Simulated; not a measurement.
# SiIrRu3: what a guessed cell relaxes into, part 3 of 4

The task: take a trial cell of SiIrRu3 to zero force and stress.

DFT PBE, scalar-relativistic, plane waves, PAW. Earlier steps stand in the parts before.

## (4) Spin check on a coarse mesh

Contents of input.yaml:

```yaml
crystal:
  lattice:
    - [4.3035581606, 0.0, 0.0]
    - [0.0, 4.3035581606, 0.0]
    - [0.0, 0.0, 4.3035581606]
  atoms:
    - { symbol: Si, position: [0.0, 0.0, 0.0] }
    - { symbol: Ru, position: [0.5, 0.0, 0.0], spin: 1.0 }
    - { symbol: Ru, position: [0.0, 0.5, 0.0], spin: 1.0 }
    - { symbol: Ru, position: [0.0, 0.0, 0.5], spin: 1.0 }
    - { symbol: Ir, position: [0.5, 0.5, 0.5], spin: 1.0 }
basis:
  ecutwfc: 420
kpoints:
  mp_grid: { grid: [4, 4, 4] }
hamiltonian:
  xc: pbe
scf:
  occupations: { method: gaussian, width: 0.1 }
  lower_state_search: "off"
output:
  forces: true
  stress: true
  eigenvalues: true
  populations: true
magnetization:
  spin_polarized: true
```

On the command line:

```bash
$ dft run input.yaml --threads 1 --pin off --max-ram 2560MiB --backend cpu --events-out ev --progress --plain --runs-dir out
```

What it wrote (excerpt; [...] marks lines left out):

```text
[...]
SCF converged after 17 iterations
Magnetization: 0.8161 μB (34.9081 up, 34.0919 down)
Absolute magnetization: 0.8376 μB (∫|ρ↑−ρ↓|, with the PAW one-centre terms)
Spin contamination: 0.0076 ħ² per cell (⟨S²⟩ above its minimum at these occupations)
[...]
        0.000000       0.061679       0.000000
        0.000000       0.000000       0.061679
  P = ⅓ Tr σ = 0.0617 GPa (0.617 kbar)
--- Band table (eV; the first three rows and the last of 20) ---
[...]
--- Löwdin populations: 5 sites ---
  site symbol       q [e]    m [muB]
     0     Si      3.8150    -0.0146
     1     Ru     15.9869     0.2227
     2     Ru     15.9869     0.2227
     3     Ru     15.9869     0.2227
     4     Ir     16.6707     0.1668
  spilling = 0.008023 (of n_electrons = 69.000000)
```

Wall time 5.2 s (1 thread of Intel Xeon Platinum 8488C (Sapphire Rapids), shared host); peak memory 0.43 GiB.

Per atom:

| atom | moment in the atom's sphere (μB) | Löwdin electrons |
| --- | --- | --- |
| Si1 | 0.00 | 3.81 |
| Ru2 | 0.18 | 15.99 |
| Ru3 | 0.18 | 15.99 |
| Ru4 | 0.18 | 15.99 |
| Ir5 | 0.16 | 16.67 |

The Löwdin counts miss 0.55 of the 69 electrons, which the atomic orbitals do not span, so they are no charges.

The same cell is solved with trial moments on Ir and Ru. The largest site moment that stays is 0.18 μB and the cell's total 0.82 μB. The workflow keeps spin only above 0.25 μB on a site, so the next run goes without spin, although a moment survived, so a magnetic state may lie a little lower.

## (5) Full relaxation

The end of the coarse run is made exact in the group found at a tolerance of 0.06 Å and reduced to its primitive cell.

Contents of input.yaml:

```yaml
crystal:
  lattice:
    - [4.3035581606, 0.0, 0.0]
    - [0.0, 4.3035581606, 0.0]
    - [0.0, 0.0, 4.3035581606]
  atoms:
    - { symbol: Si, position: [0.0, 0.0, 0.0] }
    - { symbol: Ru, position: [0.5, 0.0, 0.0] }
    - { symbol: Ru, position: [0.0, 0.5, 0.0] }
    - { symbol: Ru, position: [0.0, 0.0, 0.5] }
    - { symbol: Ir, position: [0.5, 0.5, 0.5] }
basis:
  ecutwfc: 420
kpoints:
  mp_grid: { grid: [10, 10, 10] }
hamiltonian:
  xc: pbe
scf:
  occupations: { method: gaussian, width: 0.1 }
output:
  forces: true
  stress: true
  eigenvalues: true
  write_density: true
  write_potential: true
  elf: true
  volumetric_format: npy
relax:
  adjacent_minimum: "off"
  f_tol: 0.01
  max_steps: 80
  cell: { stress_tol: 0.05 }
```

On the command line:

```bash
$ dft run input.yaml --threads 1 --pin off --max-ram 2560MiB --backend cpu --events-out ev --progress --plain --runs-dir out
```

What it wrote:

```text
Warning: RAYON_NUM_THREADS=1 ignored (pool sized by the plan → 1); use --threads N
[... 10 set-up lines as earlier in the session ...]
Crystal: 5 atoms, lattice volume = 79.705 Å³
Basis set: ecut = 420 eV, 1551 PW (Γ), exchange–correlation on 60×60×60 points (8 copies of the dense FFT grid, shifted against one another)
Bands: 42, of which v1, the nominal top of the filled ones, is band 35 counted from 1 (34 counted from 0)
[... 1 set-up line as earlier in the session ...]
Space group: Pm-3m (ITA 221), of the structure as read, at distance tolerance 4.3e-5 Å
k-points: 56 of 1000
[... 10 set-up lines as earlier in the session ...]
SCF iter   1: F=—  HF=-30202.282750 eV  |F-HF|=—  |Δ(HF+E_count)|=         —  Δρ=8.47e-3  dr2=2.21e-2  ethr=1.77e-3  ⟨swp⟩=5.7  Hψ=8725  notcnv=0
preconditioner: auto → Kerker (q_TF=auto, 2.663 Å⁻¹)  [metal: Δε(μ)=0.001 eV  Ē_g=5.248 eV  σ=0.100 eV  W_gap=0.01  n_scr=26 (ndim 8)  ℏωp=25.3 eV  f_vac=0.000  D(μ)=7.61/eV (n_scr^D=92)]
SCF iter   2: F=—  HF=-30202.280211 eV  |F-HF|=—  |Δ(HF+E_count)|=   2.54e-3  Δρ=4.05e-3  dr2=7.84e-3  ethr=3.20e-5  ⟨swp⟩=1.6  Hψ=2853  notcnv=0
SCF iter   3: F=—  HF=-30202.279084 eV  |F-HF|=—  |Δ(HF+E_count)|=   1.13e-3  Δρ=6.62e-4  dr2=4.23e-4  ethr=1.14e-5  ⟨swp⟩=2.4  Hψ=3637  notcnv=0
SCF iter   4: F=—  HF=-30202.279040 eV  |F-HF|=—  |Δ(HF+E_count)|=   4.43e-5  Δρ=1.55e-4  dr2=3.17e-5  ethr=6.13e-7  ⟨swp⟩=2.4  Hψ=3657  notcnv=0
SCF iter   5: F=—  HF=-30202.279156 eV  |F-HF|=—  |Δ(HF+E_count)|=   1.16e-4  Δρ=4.37e-5  dr2=2.12e-6  ethr=4.59e-8  ⟨swp⟩=2.1  Hψ=3097  notcnv=0
SCF iter   6: F=-30202.279156 eV  HF=-30202.279156 eV  |F-HF|=1.16e-8  |Δ(HF+E_count)|=   1.74e-7  Δρ=8.73e-6  dr2=3.90e-8  ethr=1.45e-10  ⟨swp⟩=10.5  Hψ=16779  notcnv=0
SCF 1 converged in 6 iterations: F = -30202.279156 eV  dr2 = 3.90e-8
relax step   1: F+E_penalty+E_count = -30202.27915603 eV  Δ(F+E_penalty+E_count) = +0.000e0 eV  max|allowed force component| = 3.225e-28 eV/Å  Δτ_max = 0.0000 Å  P = -0.669 GPa  Ω = 79.705 Å³  (6 SCF iters, dr2 threshold 1.00e-7 eV, accepted)
Crystal: 5 atoms, lattice volume = 79.359 Å³
[... 2 set-up lines as earlier in the session ...]
iter 1 solved again at ethr=4.88e-7 eV; its pass at ethr=3.10e-3 eV (dr2=3.37e-4 eV) is discarded
SCF iter   1: F=—  HF=-30202.279828 eV  |F-HF|=—  |Δ(HF+E_count)|=         —  Δρ=5.40e-4  dr2=3.92e-4  ethr=4.88e-7  ⟨swp⟩=2.2  Hψ=9562  notcnv=0
preconditioner: auto → Kerker (q_TF=auto, 2.665 Å⁻¹)  [metal: Δε(μ)=0.007 eV  Ē_g=5.272 eV  σ=0.100 eV  W_gap=0.04  n_scr=26 (ndim 8)  ℏωp=25.4 eV  f_vac=0.000  D(μ)=7.43/eV (n_scr^D=80)]
SCF iter   2: F=—  HF=-30202.279877 eV  |F-HF|=—  |Δ(HF+E_count)|=   4.97e-5  Δρ=2.82e-4  dr2=1.29e-4  ethr=4.88e-7  ⟨swp⟩=1.2  Hψ=2367  notcnv=0
SCF iter   3: F=—  HF=-30202.279848 eV  |F-HF|=—  |Δ(HF+E_count)|=   2.96e-5  Δρ=5.35e-5  dr2=5.01e-6  ethr=1.88e-7  ⟨swp⟩=2.0  Hψ=3031  notcnv=0
iter 4 did not close the SCF: its close was put off for the readings that it lacked (scf_convergence_deferred on its scf_iter line)
SCF iter   4: F=-30202.279847 eV  HF=-30202.279847 eV  |F-HF|=4.58e-8  |Δ(HF+E_count)|=   9.79e-7  Δρ=9.06e-6  dr2=7.90e-8  ethr=7.26e-9  ⟨swp⟩=2.0  Hψ=3179  notcnv=0
iter 5 did not close the SCF: its close was put off for the readings that it lacked (scf_convergence_deferred on its scf_iter line)
SCF iter   5: F=-30202.279847 eV  HF=-30202.279847 eV  |F-HF|=3.35e-10  |Δ(HF+E_count)|=   8.53e-9  Δρ=2.10e-6  dr2=2.58e-9  ethr=1.15e-10  ⟨swp⟩=2.0  Hψ=3416  notcnv=0
SCF iter   6: F=-30202.279847 eV  HF=-30202.279847 eV  |F-HF|=1.16e-10  |Δ(HF+E_count)|=  1.38e-10  Δρ=6.61e-7  dr2=4.00e-10  ethr=3.74e-12  ⟨swp⟩=4.6  Hψ=12640  notcnv=0
SCF 2 converged in 6 iterations: F = -30202.279847 eV  dr2 = 4.00e-10
relax step   2: F+E_penalty+E_count = -30202.27984657 eV  Δ(F+E_penalty+E_count) = -6.905e-4 eV  max|allowed force component| = 3.850e-29 eV/Å  Δτ_max = 0.0000 Å  P = +0.143 GPa  Ω = 79.359 Å³  energy of the carried Pulay correction = +1.198e-4 eV  (6 SCF iters, dr2 threshold 5.00e-7 eV, accepted)
Crystal: 5 atoms, lattice volume = 79.420 Å³
iter 1 solved again at ethr=1.61e-8 eV; its pass at ethr=3.10e-3 eV (dr2=1.11e-5 eV) is discarded
SCF iter   1: F=—  HF=-30202.279734 eV  |F-HF|=—  |Δ(HF+E_count)|=         —  Δρ=9.81e-5  dr2=1.30e-5  ethr=1.61e-8  ⟨swp⟩=2.3  Hψ=9519  notcnv=0
preconditioner: auto → Kerker (q_TF=auto, 2.665 Å⁻¹)  [metal: Δε(μ)=0.007 eV  Ē_g=5.266 eV  σ=0.100 eV  W_gap=0.04  n_scr=26 (ndim 8)  ℏωp=25.3 eV  f_vac=0.000  D(μ)=7.42/eV (n_scr^D=80)]
SCF iter   2: F=—  HF=-30202.279853 eV  |F-HF|=—  |Δ(HF+E_count)|=   1.19e-4  Δρ=4.93e-5  dr2=3.95e-6  ethr=1.61e-8  ⟨swp⟩=2.0  Hψ=2574  notcnv=0
SCF iter   3: F=—  HF=-30202.279852 eV  |F-HF|=—  |Δ(HF+E_count)|=   8.61e-7  Δρ=1.06e-5  dr2=1.98e-7  ethr=5.73e-9  ⟨swp⟩=2.0  Hψ=2953  notcnv=0
iter 4 did not close the SCF: its close was put off for the readings that it lacked (scf_convergence_deferred on its scf_iter line)
SCF iter   4: F=-30202.279852 eV  HF=-30202.279852 eV  |F-HF|=1.27e-9  |Δ(HF+E_count)|=   3.88e-8  Δρ=1.68e-6  dr2=2.26e-9  ethr=2.87e-10  ⟨swp⟩=2.0  Hψ=3167  notcnv=0
iter 5 did not close the SCF: its close was put off for the readings that it lacked (scf_convergence_deferred on its scf_iter line)
SCF iter   5: F=-30202.279852 eV  HF=-30202.279852 eV  |F-HF|=4.00e-11  |Δ(HF+E_count)|=  3.20e-10  Δρ=3.62e-7  dr2=9.56e-11  ethr=3.27e-12  ⟨swp⟩=2.0  Hψ=4198  notcnv=0
SCF iter   6: F=-30202.279852 eV  HF=-30202.279852 eV  |F-HF|=7.28e-12  |Δ(HF+E_count)|=  1.46e-11  Δρ=1.04e-7  dr2=1.09e-11  ethr=1.00e-12  ⟨swp⟩=4.7  Hψ=10899  notcnv=0
SCF 3 converged in 6 iterations: F = -30202.279852 eV  dr2 = 1.09e-11
relax step   3: F+E_penalty+E_count = -30202.27985233 eV  Δ(F+E_penalty+E_count) = -5.760e-6 eV  max|allowed force component| = 1.181e-29 eV/Å  Δτ_max = 0.0000 Å  P = -0.001 GPa  Ω = 79.420 Å³  energy of the carried Pulay correction = +9.872e-5 eV  (6 SCF iters, accepted)
[... 1 set-up line as earlier in the session ...]
iter 1 solved again at ethr=2.79e-7 eV; its pass at ethr=3.10e-3 eV (dr2=1.93e-4 eV) is discarded
SCF iter   1: F=—  HF=-30202.279622 eV  |F-HF|=—  |Δ(HF+E_count)|=         —  Δρ=1.17e-5  dr2=3.35e-8  ethr=2.79e-7  ⟨swp⟩=3.0  Hψ=14095  notcnv=0
eigensolver tolerance schedule: the retry pair's looser diagonalisation over-reported the residual by 5756.05 of it (diagonalisation noise at 1.08 of the residual, at the tolerance the schedule requests for it); recorded, not acted on — ethr = c·dr2/N_el stays at c = 1.0e-1
SCF iter   2: F=—  HF=-30202.279740 eV  |F-HF|=—  |Δ(HF+E_count)|=   1.18e-4  Δρ=5.39e-6  dr2=5.69e-9  ethr=4.85e-11  ⟨swp⟩=3.1  Hψ=5638  notcnv=0
SCF iter   3: F=—  HF=-30202.279740 eV  |F-HF|=—  |Δ(HF+E_count)|=  8.26e-10  Δρ=2.70e-6  dr2=1.51e-9  ethr=8.24e-12  ⟨swp⟩=1.2  Hψ=2363  notcnv=0
iter 4 did not close the SCF: its close was put off for the readings that it lacked (scf_convergence_deferred on its scf_iter line)
SCF iter   4: F=-30202.279740 eV  HF=-30202.279740 eV  |F-HF|=2.18e-11  |Δ(HF+E_count)|=  3.02e-10  Δρ=1.60e-7  dr2=2.99e-11  ethr=2.19e-12  ⟨swp⟩=2.0  Hψ=3715  notcnv=0
iter 5 did not close the SCF: its close was put off for the readings that it lacked (scf_convergence_deferred on its scf_iter line)
SCF iter   5: F=-30202.279740 eV  HF=-30202.279740 eV  |F-HF|=1.46e-11  |Δ(HF+E_count)|=  7.28e-12  Δρ=7.34e-8  dr2=6.46e-12  ethr=1.00e-12  ⟨swp⟩=1.0  Hψ=2352  notcnv=0
iter 6 did not close the SCF: its close was put off for the readings that it lacked (scf_convergence_deferred on its scf_iter line)
SCF iter   6: F=-30202.279740 eV  HF=-30202.279740 eV  |F-HF|=7.28e-12  |Δ(HF+E_count)|=  1.46e-11  Δρ=2.09e-8  dr2=3.86e-13  ethr=1.00e-12  ⟨swp⟩=1.0  Hψ=2352  notcnv=0
iter 7 did not close the SCF: its close was put off for the readings that it lacked (scf_convergence_deferred on its scf_iter line)
SCF iter   7: F=-30202.279740 eV  HF=-30202.279740 eV  |F-HF|=1.46e-11  |Δ(HF+E_count)|=  7.28e-12  Δρ=7.05e-9  dr2=3.70e-14  ethr=1.00e-12  ⟨swp⟩=1.0  Hψ=2352  notcnv=0
SCF iter   8: F=-30202.279740 eV  HF=-30202.279740 eV  |F-HF|=7.28e-12  |Δ(HF+E_count)|=    0.00e0  Δρ=1.30e-9  dr2=3.32e-16  ethr=1.00e-12  ⟨swp⟩=3.0  Hψ=7491  notcnv=0
SCF 4 converged in 8 iterations: F = -30202.279740 eV  dr2 = 3.32e-16
relax step   4: F+E_penalty+E_count = -30202.27974017 eV  Δ(F+E_penalty+E_count) = +1.122e-4 eV  max|allowed force component| = 1.983e-29 eV/Å  Δτ_max = 0.0000 Å  P = +0.001 GPa  Ω = 79.420 Å³  stress off target by 7.19e-4 GPa  SCF on the basis re-selected at this cell (its energy is not comparable with the rows above)  (8 SCF iters)
basis re-selected at this cell: Δ(F+E_penalty+E_count) = +1.122e-4 eV, ΔP = +0.002 GPa vs the last step (what re-selecting the basis moved, of the pressure what is left beyond the Pulay correction that the steps carried, after the strain that the cell walked since its last selection, with what the two solves' SCF thresholds leave and, on support functions, any second-order correction that the steps lacked; it is no measure of the basis error at this ecutwfc). This SCF's stress stands 7.19e-4 GPa from its target on what of the cell is left free (relax.cell.stress_tol is 5.00e-2 GPa) and its largest allowed force component is 1.98e-29 eV/Å (relax.f_tol is 1.00e-2 eV/Å): within both
SCF converged after 8 iterations
Free energy (F): -30202.279740 eV
Harris-Foulkes:  -30202.279740 eV  (|F-HF|=7.28e-12)
Internal energy: -30202.242619 eV  (E = F + TS)
E sigma→0 (E₀):  -30202.261180 eV
Entropy (-TS):   -0.037121 eV (-7.424 meV/atom)
Fermi energy:    17.359129 eV
--- Per-component energies (eV) ---
  E_band       = -591.634567
  E_kinetic    = 2209.162933
  E_local      = -6226.899301  (includes V_loc(G=0)·N_el)
  E_nonlocal   = 1137.850816
  E_hartree    = 2125.888936
  E_xc         = -891.962950
  E_vxc        = -1060.185596  (∫ρ·V_xc dr)
  E_paw        = -20121.446473  (= ΣΔE_a)
  E_vpaw       = -903.340891  (= ΣTr[D̂ρ^β])
  E_aug_tail   = -0.000403  (compensation charges beyond the density's cutoff)
  E_ewald      = -8434.836178
  E_smearing   = -0.037121  (= −TS)
  E_closure    = -0.000000  (closes the sum)
  Σ components = -30202.279740   (vs F -30202.279740, Δ=0.00e0)
--- Forces (eV/Å), atoms counted from 1 ---
  atom   1  Si     0.00000000     0.00000000    -0.00000000
  atom   2  Ru    -0.00000000    -0.00000000     0.00000000
  atom   3  Ru    -0.00000000     0.00000000     0.00000000
  atom   4  Ru    -0.00000000     0.00000000     0.00000000
  atom   5  Ir     0.00000000     0.00000000    -0.00000000
  max |Σ_I F_I| component: 3.76e-29 eV/Å
--- Stress (GPa, compression-positive) ---
        0.000719       0.000000      -0.000000
        0.000000       0.000719      -0.000000
        0.000000      -0.000000       0.000719
  P = ⅓ Tr σ = 0.0007 GPa (0.007 kbar)
--- Band table (eV; the first three rows and the last of 56) ---
  k-point 0: bands = ["-74.2786", "-55.2717", "-55.2348", "-55.2348", "-31.1076", "-31.1076", "-31.1076", "-25.5983", "-25.5983", "-25.5983", "-25.1340", "-25.1340", "-25.1340", "-25.1321", "-25.1321", "-25.1321", "6.2274", "11.3959", "12.6847", "12.6847", "12.6847", "13.2105", "13.2105", "15.0982", "15.0982", "15.0982", "15.3937", "15.3937", "16.4730", "16.4730", "16.4730", "17.5259", "17.5259", "17.9028", "17.9028", "17.9028", "18.0504", "18.3516", "18.3516", "18.3516", "23.5529", "23.6036"]
  k-point 1: bands = ["-74.2786", "-55.2709", "-55.2355", "-55.2348", "-31.1076", "-31.1075", "-31.1075", "-25.5970", "-25.5970", "-25.5970", "-25.1370", "-25.1349", "-25.1349", "-25.1327", "-25.1327", "-25.1323", "6.3086", "11.4732", "12.7215", "12.7292", "12.7292", "13.2566", "13.2760", "14.8824", "15.0384", "15.1443", "15.1443", "15.4030", "16.1544", "16.1544", "16.6104", "17.5042", "17.5161", "17.9029", "17.9813", "18.0444", "18.0444", "18.3519", "18.4167", "18.4167", "22.8872", "23.7440"]
  k-point 2: bands = ["-74.2786", "-55.2685", "-55.2375", "-55.2348", "-31.1076", "-31.1074", "-31.1074", "-25.5937", "-25.5937", "-25.5936", "-25.1451", "-25.1382", "-25.1382", "-25.1332", "-25.1332", "-25.1328", "6.5382", "11.6817", "12.8272", "12.8612", "12.8612", "13.3627", "13.4610", "13.9985", "14.8736", "15.2726", "15.2726", "15.4266", "15.5832", "15.5832", "16.5847", "17.3478", "17.4349", "17.7358", "17.7358", "17.7963", "17.9034", "18.3530", "19.0218", "19.0218", "22.5176", "24.0507"]
  k-point 55: bands = ["-74.2785", "-55.2455", "-55.2455", "-55.2455", "-31.1089", "-31.1089", "-31.1089", "-25.7972", "-25.4749", "-25.4749", "-25.2353", "-25.2353", "-25.2353", "-25.0621", "-25.0621", "-25.0621", "10.6142", "10.6510", "10.6510", "10.6510", "12.6790", "14.0986", "14.0986", "14.0986", "15.2342", "15.2342", "15.2342", "15.4052", "15.4052", "17.4094", "17.4094", "17.4094", "17.4611", "17.4611", "17.4611", "17.8016", "17.8016", "17.8016", "18.0633", "18.0633", "21.6808", "22.1525"]
--- Relaxed structure (3 steps of the walk, 3 accepted, 1 SCFs on fresh bases) ---
  F+E_penalty+E_count = -30202.27974017 eV   max|allowed force component| = 1.983e-29 eV/Å   (the final SCF, on the basis selected at the relaxed cell)
  cell:  # Å, volume = 79.4196 Å³
    - [4.298424351757503, 2.0061770254033706e-36, 0.0]
    - [-3.009265538105056e-35, 4.298424351757503, 0.0]
    - [0.0, 0.0, 4.298424351757503]
  atoms:
    - { symbol: Si, position: [1.6782013907403307e-36, -1.0628608809829355e-35, -5.59400463689439e-37] }
    - { symbol: Ru, position: [0.5, -1.0628608809795436e-35, -9.882741524895179e-36] }
    - { symbol: Ru, position: [4.2700902060410546e-35, 0.5, -2.424068675919733e-36] }
    - { symbol: Ru, position: [1.2866210664493497e-35, -6.899272385311107e-36, 0.5] }
    - { symbol: Ir, position: [0.5, 0.5, 0.5] }
```

Run time: 33 s. Hardware: 1 thread of Intel Xeon Platinum 8488C (Sapphire Rapids), shared host; peak memory 0.52 GiB.

Relaxation path:

| step | E - E(step 1) (eV/cell) | largest force component (eV/Å) | pressure (GPa) | volume (Å³) |
| --- | --- | --- | --- | --- |
| 1 | 0.0000 | 0.0000 | -0.67 | 79.70 |
| 2 | -0.0007 | 0.0000 | 0.14 | 79.36 |
| 3 | -0.0007 | 0.0000 | 0.00 | 79.42 |
| 4 | -0.0006 | 0.0000 | 0.00 | 79.42 |

Step 1 is the start. Step 4 repeats the geometry before it on a plane-wave basis chosen anew for that cell, so its energy need not be comparable with the rows above.

|  | before | after | change |
| --- | --- | --- | --- |
| a (Å) | 4.304 | 4.298 | -0.1 % |
| b (Å) | 4.304 | 4.298 | -0.1 % |
| c (Å) | 4.304 | 4.298 | -0.1 % |
| volume (Å³/atom) | 15.94 | 15.88 | -0.4 % |
| shortest distance (Å) | 2.152 | 2.149 | -0.1 % |
| space group (0.01 Å) | Pm-3m | Pm-3m | same |

Forces and stress were held to the start's 48 operations: a distortion of lower symmetry was not tested.

Density in a lattice plane of the grid's cell (edges 4.30 and 4.30 Å, at 1.000 of the third edge), which holds Si and Ru.

Ten even steps from ' ' (0.05 e/Å³) to '@' (10.09 e/Å³):
```
              ..::++##@@@@@@##++::..            
                ..--++**##**++--..              
                  ..::--==--::..                
                      ......                    
                                                
......                                      ....
==--::..                                  ..::--
##**++--..                              ..--++**
@@@@##++::..                          ..::++##@@
@@@@%%++--..                          ..--++%%@@
@@@@##++::..                          ..::++##@@
##**++--..                              ..--++**
==--::..                                  ..::--
......                                      ....
                                                
                      ......                    
                  ..::--==--::..                
                ..--++**##**++--..              
              ..::++##@@@@@@##++::..            
              ..--++%%@@@@@@%%++--..            
```
Columns run along the first of these edges and rows up along the second, over one cell in 24 and 20 even steps from the bottom left corner. Atoms in the plane (fractional): Si at (0.00, 1.00), Ru at (0.50, 1.00), Ru at (0.00, 0.50).

ELF in the same plane.

Ten even steps from ' ' (0.14) to '@' (0.68):
```
::....==****++++##@@%%**==**%%@@##++++****==....
....--++##**==--++%%@@@@@@@@@@%%++--==**##++--..
++++**####**==::--++##@@@@@@##++--::==**####**++
****####****==::::::==++**++==::::::==****####**
++++==========--::....::::::....::--==========++
**++==--::::::--::....      ....::--::::::--==++
@@%%##++--::..::::....      ....::::..::--++##%%
%%@@@@%%++--........          ........--++%%@@@@
==**@@@@##==::..                  ..::==##@@@@**
  --%%@@%%++::                      ::++%%@@%%--
==**@@@@##==::..                  ..::==##@@@@**
%%@@@@%%++--........          ........--++%%@@@@
@@%%##++--::..::::....      ....::::..::--++##%%
**++==--::::::--::....      ....::--::::::--==++
++++==========--::....::::::....::--==========++
****####****==::::::==++**++==::::::==****####**
++++**####**==::--++##@@@@@@##++--::==**####**++
....--++##**==--++%%@@@@@@@@@@%%++--==**##++--..
::....==****++++##@@%%**==**%%@@##++++****==....
##--..--****++++%%@@##--  --##@@%%++++****--..--
```
Columns run along the first of these edges and rows up along the second, over one cell in 24 and 20 even steps from the bottom left corner. Atoms in the plane (fractional): Si at (0.00, 1.00), Ru at (0.50, 1.00), Ru at (0.00, 0.50).

Both are smooth fields of the valence electrons: close to the nuclei they are not physical.

The highest ELF values outside the cores: 0.59 beside Si, off the lines to its neighbours, 0.9 Å from Si.

[end of part 3 of 4]
